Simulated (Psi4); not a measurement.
# TPSS/def2-SVP (core potential) run of InCl3 (SMILES [Cl][In]([Cl])[Cl])

Aim: the vertical singlet–triplet gap of InCl3 at TPSS/def2-SVP (core potential), from 2 runs. 

The results are computed with Psi4 1.11.

17 further runs of the same task are left out: 16 that didn't finish, 1 set aside as unsound or not needed.

### Step 1. Starting point

The species is InCl3 (4 atoms), meant as a singlet with charge 0. As SMILES, `[Cl][In]([Cl])[Cl]`. Geometry: relaxed at PBE0-D4/def2-TZVP.

Bond lengths: Cl1–In2 2.293 Å, In2–Cl3 2.293 Å, In2–Cl4 2.293 Å. Angles: Cl1–In2–Cl3 120.0°, Cl1–In2–Cl4 120.0°, Cl3–In2–Cl4 120.0°.

### Step 2. Energy and gradient at TPSS/def2-SVP (core potential)

File input.dat:

```
memory 2.2 GB

molecule {
  0 1
  Cl    -0.202900     0.521500     2.213600
  In     0.014400    -0.014800    -0.005300
  Cl     1.015900    -1.985200    -0.615300
  Cl    -0.772000     1.418300    -1.613200
  symmetry c1
}

set basis def2-SVP
set puream true
set e_convergence 1e-09
set d_convergence 1e-08
set scf_type pk
set dft_radial_points 99
set dft_spherical_points 590

energy_value, wavefunction = gradient("tpss", return_wfn=True)
oeprop(wavefunction, "LOWDIN_CHARGES", "WIBERG_LOWDIN_INDICES", "QUADRUPOLE")
```

Run with:

```sh
$ psi4 input.dat output.dat -n 1
```

output.dat, cut to the lines that bear on the results:

```text
[...]
    !!!  WARNING: ECP capability is in beta. Please check occupations closely.  !!!
[...]
  Running in c1 symmetry.
[...]
  Nuclear repulsion =  362.685155561282500
[...]
  Multiplicity = 1
[...]
  Nalpha       = 36
  Nbeta        = 36
[...]
    Number of basis functions: 80
[...]
   @RKS iter   1: -1570.34900270663888   -8.39791e-01   5.15352e-03 DIIS/ADIIS
[...]
   @RKS iter  10: -1570.43031616110488   -9.09495e-13   1.40479e-09 DIIS
[...]
    Orbital Energies [Eh]
    ---------------------
    Doubly Occupied:
       1A   -100.980423     2A   -100.980405     3A   -100.980374
       4A     -9.253508     5A     -9.253498     6A     -9.253462
       7A     -7.038514     8A     -7.038502     9A     -7.038463
      10A     -7.031230    11A     -7.031221    12A     -7.031188
      13A     -7.030454    14A     -7.030445    15A     -7.030409
      16A     -4.584596    17A     -3.022143    18A     -3.015317
      19A     -3.015315    20A     -0.797942    21A     -0.797454
      22A     -0.797443    23A     -0.764537    24A     -0.764534
      25A     -0.738010    26A     -0.723252    27A     -0.723227
      28A     -0.430305    29A     -0.352068    30A     -0.352037
      31A     -0.318976    32A     -0.299579    33A     -0.299551
      34A     -0.298885    35A     -0.298873    36A     -0.293531
[...]
  @RKS Final Energy: -1570.43031616110488
   => Energetics <=
    Nuclear Repulsion Energy =            362.6851555612824995
    One-Electron Energy =               -2963.7770669353212725
    Two-Electron Energy =                1132.2020267599457384
    DFT Exchange-Correlation Energy =    -101.5404315470118490
    Empirical Dispersion Energy =           0.0000000000000000
    VV10 Nonlocal Energy =                  0.0000000000000000
    Total Energy =                      -1570.4303161611048836
[...]
  -Total Gradient:
     Atom            X                  Y                   Z
    ------   -----------------  -----------------  -----------------
       1        0.001364807813    -0.003395718175    -0.014025634050
       2        0.000017248514    -0.000001121578    -0.000055998571
       3       -0.006348106350     0.012467511381     0.003898488287
       4        0.004969201509    -0.009075715763     0.010213174221
[...]
 Multipole Moments:
 ------------------------------------------------------------------------------------
     Multipole            Electronic (a.u.)      Nuclear  (a.u.)        Total (a.u.)
 ------------------------------------------------------------------------------------
 L = 1.  Multiply by 2.5417464519 to convert [e a0] to [Debye]
 Dipole X            :          0.0242325           -0.0230560            0.0011765
 Dipole Y            :          0.0109509           -0.0104800            0.0004709
 Dipole Z            :         -0.0113362            0.0104800           -0.0008562
 Magnitude           :                                                    0.0015293
 L = 2.  Multiply by 1.3450342976 to convert [e a0^2] to [Debye ang]
 Quadrupole XX       :       -144.7698400          101.3003001          -43.4695399
 Quadrupole XY       :        197.7531122         -195.2909159            2.4621963
[...]
```

Wall time 41 s (1 thread of Intel Xeon at 2.50GHz (Skylake/Cascade Lake), shared host); peak memory 1.1 GiB.

### Step 3. The triplet: a single-point energy at UTPSS/def2-SVP (core potential)

File calc.dat:

```
memory 2.2 GB

molecule m {
  0 3
  Cl
  In 1 2.29311
  Cl 2 2.292941 1 119.98613
  Cl 2 2.292933 3 120.02216 1 -179.92967
  symmetry c1
}

set globals {
  basis def2-SVP
  reference uks
  puream true
  e_convergence 1e-09
  d_convergence 1e-08
  scf_type pk
  dft_radial_points 99
  dft_spherical_points 590
  maxiter 100
}

E, wfn = energy("tpss", return_wfn=True)
oeprop(wfn, "QUADRUPOLE", "MAYER_INDICES", "LOWDIN_CHARGES")
```

Run with:

```sh
$ psi4 -i calc.dat -o calc.out -n 1
```

calc.out, cut to the lines that bear on the results:

```text
[...]
    !!!  WARNING: ECP capability is in beta. Please check occupations closely.  !!!
[...]
  Running in c1 symmetry.
[...]
  Nuclear repulsion =  362.685177819238334
[...]
  Multiplicity = 3
[...]
  Nalpha       = 37
  Nbeta        = 35
[...]
    Number of basis functions: 80
[...]
   @UKS iter   1: -1570.10632902991620   -5.36693e-01   6.12678e-03 ADIIS/DIIS
[...]
   @UKS iter  28: -1570.26860501744136   -2.72848e-12   3.68901e-09 DIIS
[...]
   @S^2 Observed:                2.002072213E+00
[...]
  @UKS Final Energy: -1570.26860501744136
   => Energetics <=
    Nuclear Repulsion Energy =            362.6851778192383335
    One-Electron Energy =               -2964.1983953188992018
    Two-Electron Energy =                1132.7785979356558528
    DFT Exchange-Correlation Energy =    -101.5339854534366140
    Empirical Dispersion Energy =           0.0000000000000000
    VV10 Nonlocal Energy =                  0.0000000000000000
    Total Energy =                      -1570.2686050174413595
[...]
 Multipole Moments:
 ------------------------------------------------------------------------------------
     Multipole            Electronic (a.u.)      Nuclear  (a.u.)        Total (a.u.)
 ------------------------------------------------------------------------------------
 L = 1.  Multiply by 2.5417464519 to convert [e a0] to [Debye]
 Dipole X            :         -0.0243460            0.0255390            0.0011931
 Dipole Y            :          0.0012481           -0.0012502           -0.0000021
 Dipole Z            :          0.0098525           -0.0098759           -0.0000234
 Magnitude           :                                                    0.0011933
 L = 2.  Multiply by 1.3450342976 to convert [e a0^2] to [Debye ang]
 Quadrupole XX       :        -43.5871265            0.0002845          -43.5868420
 Quadrupole XY       :         -0.2955813            0.2938009           -0.0017804
[...]
```

Wall time 1.8 min (1 thread of Intel Xeon at 2.50GHz (Skylake/Cascade Lake), shared host); peak memory 1.1 GiB.

### Step 4. What came out

Level: TPSS/def2-SVP (core potential).

```
                                        quantity           value
                           singlet: total energy  -1570.43032 Eh
                          singlet: dipole moment          0.00 D
                            singlet: HOMO energy        -7.99 eV
                            singlet: LUMO energy        -3.55 eV
                          singlet: HOMO–LUMO gap         4.44 eV
               singlet: largest force on an atom      0.748 eV/Å
                           triplet: total energy  -1570.26861 Eh
                          triplet: dipole moment          0.00 D
     triplet: HOMO energy (highest over α and β)        -3.59 eV
                                   triplet: ⟨S²⟩           2.002
vertical energy of the triplet above the singlet        4.400 eV
```

In words: At this shape the triplet lies 4.40 eV (101 kcal/mol) above the singlet. The largest force (singlet) is 0.75 eV/Å: the shape isn't a stationary point for this species at this level.
